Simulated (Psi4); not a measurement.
# AlBNH4F (SMILES [NH2][AlH][BH]F) at MP2/def2-SVP (density fitting for correlation, ints tolerance 1e-12, sweep point 6)

Aim: the vertical electron affinity of AlBNH4F at MP2/def2-SVP (density fitting for correlation, ints tolerance 1e-12, sweep point 6), from 2 runs. 

Program for the calculation: Psi4 1.11.

4 further runs of the same task are left out: 4 set aside as unsound or not needed. Runs told in other sessions of the task aren't counted.

**1. Starting point**

The species is AlBNH4F (8 atoms), meant as a singlet with charge 0. SMILES: `[NH2][AlH][BH]F`. The shape is that of a PBE0-D4/def2-TZVP optimisation. This is one conformer, not always the lowest.

Bond lengths: N1–Al2 1.770 Å, Al2–B3 2.169 Å, B3–F4 1.330 Å, N1–H5 1.008 Å, N1–H6 1.008 Å, Al2–H7 1.590 Å, B3–H8 1.208 Å. Angles: N1–Al2–B3 116.8°, Al2–B3–F4 118.5°, N1–Al2–H7 116.9°, B3–Al2–H7 126.3°, Al2–N1–H5 125.6°, Al2–N1–H6 124.3°, Al2–B3–H8 127.4°, F4–B3–H8 114.1°, H5–N1–H6 110.2°.

**2. The energy at MP2/def2-SVP (density fitting for correlation, ints tolerance 1e-12, sweep point 6)**

Contents of input.dat:

```
memory 1.6 GB

molecule m {
  0 1
  N     -1.034900     1.238000     0.178100
  Al     0.358400     0.247200     0.637000
  B      0.824000    -1.438600    -0.645900
  F      0.022100    -1.693000    -1.675500
  H     -1.365500     2.050100     0.674400
  H     -1.614500     1.063500    -0.627700
  H      1.149400     0.679500     1.946200
  H      1.753200    -2.203800    -0.542400
  units angstrom
  symmetry c1
}

set globals {
  basis def2-SVP
  reference rhf
  puream true
  scf_type direct
  num_frozen_docc 8
  ints_tolerance 1e-12
  maxiter 60
}

e_tot, wfn = energy('mp2', return_wfn=True)
```

Started as:

```
$ psi4 -i input.dat -o output.dat -n 1
```

output.dat:

```text
[...]
  Running in c1 symmetry.
[...]
  Nuclear repulsion =  128.701780416363988
[...]
  Multiplicity = 1
[...]
  Nalpha       = 19
  Nbeta        = 19
[...]
    Number of basis functions: 80
[...]
   @DF-RHF iter   1:  -422.54137862527648   -1.19116e+00   6.27884e-03 DIIS/ADIIS
[...]
   @RHF iter  16:  -422.65749119678048   -2.50111e-12   9.85631e-09 DIIS
[...]
    Orbital Energies [Eh]
    ---------------------
    Doubly Occupied:
       1A    -58.426009     2A    -26.288118     3A    -15.524618
       4A     -7.657802     5A     -4.864406     6A     -3.183241
       7A     -3.180831     8A     -3.179900     9A     -1.580737
      10A     -1.088151    11A     -0.774642    12A     -0.693292
      13A     -0.664038    14A     -0.634731    15A     -0.602931
      16A     -0.564221    17A     -0.460979    18A     -0.398036
      19A     -0.374667
[...]
  @RHF Final Energy:  -422.65749119678048
   => Energetics <=
    Nuclear Repulsion Energy =            128.7017804163639880
    One-Electron Energy =                -842.4358416260915874
    Two-Electron Energy =                 291.0765700129470588
    Total Energy =                       -422.6574911967804837
[...]
 Multipole Moments:
 ------------------------------------------------------------------------------------
     Multipole            Electronic (a.u.)      Nuclear  (a.u.)        Total (a.u.)
 ------------------------------------------------------------------------------------
 L = 1.  Multiply by 2.5417464519 to convert [e a0] to [Debye]
 Dipole X            :          1.0797229           -1.2650672           -0.1853443
 Dipole Y            :         -4.2034576            4.5014775            0.2980200
 Dipole Z            :         -3.0918484            3.1839499            0.0921014
 Magnitude           :                                                    0.3628376
[...]
```

Wall time 5.4 s (1 thread of Intel Xeon Platinum 8259CL at 2.50GHz (Skylake/Cascade Lake), shared host); peak memory 0.21 GiB.

**3. The doublet anion at the same level**

Contents of job.in:

```
memory 1.6 GB

molecule system {
  -1 2
  N     -1.034900     1.238000     0.178100
  Al     0.358400     0.247200     0.637000
  B      0.824000    -1.438600    -0.645900
  F      0.022100    -1.693000    -1.675500
  H     -1.365500     2.050100     0.674400
  H     -1.614500     1.063500    -0.627700
  H      1.149400     0.679500     1.946200
  H      1.753200    -2.203800    -0.542400
  symmetry c1
}

set {
  reference uhf
  puream true
  scf_type direct
  num_frozen_docc 8
  ints_tolerance 1e-12
  maxiter 100
}

energy("mp2/def2-SVP")
print_variables()
```

Started as:

```
$ psi4 -n 1 job.in job.out
```

job.out:

```text
[...]
  Running in c1 symmetry.
[...]
  Nuclear repulsion =  128.701780416363988
[...]
  Multiplicity = 2
[...]
  Nalpha       = 20
  Nbeta        = 19
[...]
    Number of basis functions: 80
[...]
   @DF-UHF iter   1:  -422.47743650195412   -1.12721e+00   6.86132e-03 ADIIS/DIIS
[...]
   @UHF iter  21:  -422.63057036605517   -3.18323e-12   7.35359e-09 DIIS
[...]
   @S^2 Observed:                7.602812356E-01
[...]
    Orbital Energies [Eh]
    ---------------------
    Alpha Occupied:
       1A    -58.201975     2A    -26.063008     3A    -15.335627
       4A     -7.417646     5A     -4.639759     6A     -2.960319
       7A     -2.956960     8A     -2.955108     9A     -1.364307
      10A     -0.909250    11A     -0.560370    12A     -0.475204
      13A     -0.468427    14A     -0.454580    15A     -0.406832
      16A     -0.353468    17A     -0.268938    18A     -0.231928
      19A     -0.147767    20A      0.007469
    Alpha Virtual:
      21A      0.296855    22A      0.308959    23A      0.336364
      24A      0.387411    25A      0.398518    26A      0.421881
[...]
  @UHF Final Energy:  -422.63057036605517
   => Energetics <=
    Nuclear Repulsion Energy =            128.7017804163639880
    One-Electron Energy =                -850.4563685876255477
    Two-Electron Energy =                 299.1240178052063357
    Total Energy =                       -422.6305703660551671
  UHF NO Occupations:
  HONO-2 :   18  A 1.9995164
  HONO-1 :   19  A 1.9958170
  HONO-0 :   20  A 1.0000000
  LUNO+0 :   21  A 0.0041830
  LUNO+1 :   22  A 0.0004836
[...]
 Multipole Moments:
 ------------------------------------------------------------------------------------
     Multipole            Electronic (a.u.)      Nuclear  (a.u.)        Total (a.u.)
 ------------------------------------------------------------------------------------
 L = 1.  Multiply by 2.5417464519 to convert [e a0] to [Debye]
 Dipole X            :          0.1490276           -1.2650672           -1.1160396
 Dipole Y            :         -3.7850888            4.5014775            0.7163888
 Dipole Z            :         -3.6048978            3.1839499           -0.4209480
 Magnitude           :                                                    1.3913858
[...]
```

It took 6.6 s on 1 thread of Intel Xeon Platinum 8259CL at 2.50GHz (Skylake/Cascade Lake), shared host; peak memory 0.21 GiB.

**4. Outcome**

At MP2/def2-SVP (density fitting for correlation, ints tolerance 1e-12, sweep point 6), 8 core orbitals frozen:

```
                                                                 quantity          value
                                            singlet AlBNH4F: total energy  -423.15632 Eh
                     singlet AlBNH4F: HOMO energy (Hartree–Fock orbitals)      -10.20 eV
                     singlet AlBNH4F: LUMO energy (Hartree–Fock orbitals)        1.21 eV
                   singlet AlBNH4F: HOMO–LUMO gap (Hartree–Fock orbitals)       11.40 eV
             singlet AlBNH4F: correlation energy (8 core orbitals frozen)     -498.8 mEh
                                              doublet anion: total energy  -423.13914 Eh
doublet anion: HOMO energy (Hartree–Fock orbitals) (highest over α and β)        0.20 eV
 doublet anion: LUMO energy (Hartree–Fock orbitals) (lowest over α and β)        7.50 eV
               doublet anion: correlation energy (8 core orbitals frozen)     -508.6 mEh
                         doublet anion: ⟨S²⟩ of the reference determinant          0.760
                        vertical electron affinity (to the doublet anion)      -0.468 eV
```

In words: The anion lies 0.47 eV (45.1 kJ/mol) above the neutral: the electron isn't bound at this level, and such a value depends on the basis. Without diffuse functions anions come out too high. The HOMO (doublet anion) lies at positive energy, 0.20 eV: the electron is unbound at this level or held by a compact basis; values depend on the basis.
